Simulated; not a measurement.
# Os (fcc type): a relaxation

Wanted: a converged relaxation for Os (fcc type), and a check of what comes out.

Method: DFT, PBE, PAW with the program's default frozen-core files, scalar-relativistic.

1 further run of the same task is left out (it didn't finish). Runs told in other sessions of the task aren't counted.

## (1) Starting point

It takes space group Fm-3m (No. 225, cubic). Conventional cell: a = 3.851 Å, b = 3.851 Å, c = 3.851 Å, α = 90.00°, β = 90.00°, γ = 90.00°. Os (site symmetry m-3m) has 12 Os at 2.72 Å in its first shell of neighbours.

As a file:

```cif
data_structure
_symmetry_space_group_name_H-M 'Fm-3m'
_symmetry_Int_Tables_number 225
_cell_length_a 3.8514
_cell_length_b 3.8514
_cell_length_c 3.8514
_cell_angle_alpha 90.000
_cell_angle_beta 90.000
_cell_angle_gamma 90.000
_cell_volume 57.13
loop_
_atom_site_label
_atom_site_type_symbol
_atom_site_symmetry_multiplicity
_atom_site_Wyckoff_symbol
_atom_site_fract_x
_atom_site_fract_y
_atom_site_fract_z
_atom_site_occupancy
Os1 Os 4 a 0.00000 0.00000 0.00000 1
```

## (2) The run

Contents of input.yaml:

```yaml
crystal:
  lattice:
    - [0.0, 1.9256898635, 1.9256898635]
    - [1.9256898635, 0.0, 1.9256898635]
    - [1.9256898635, 1.9256898635, 0.0]
  atoms:
    - { symbol: Os, position: [0.0, 0.0, 0.0] }
kpoints:
  mp_grid: { grid: [19, 19, 19] }
scf:
  occupations: { method: fermi_dirac, width: 2.0 }
  max_iter: 80
hamiltonian:
  xc: pbe
  pseudopotentials: { kind: paw }
output:
  forces: true
  stress: true
relax:
  f_tol: 0.005
  max_steps: 40
  cell: {}
```

Run with:

```bash
> dft run input.yaml --threads 1 --pin off --max-ram 3584MiB --backend cpu --events-out ev --progress --plain --runs-dir out
```

Q: Will this input give a usable result? If not, why, and what should change?

The program finished normally. Convergence says nothing about whether the input makes sense.

Look at the input: scf.occupations.width is 2.0. The width is far wider than usual, so occupations near the Fermi level are blurred and the entropy term grows. A Fermi-Dirac width of 2 eV is an electron temperature of 23200 K.

Run again and compare: set scf.occupations.width to 0.08.

Cost: of two timed runs behind this, the shorter took 7 s of wall time and the longer 25 s, on one thread of Intel Xeon Platinum 8488C (Sapphire Rapids). The hosts were shared with other jobs. The program was a development build.
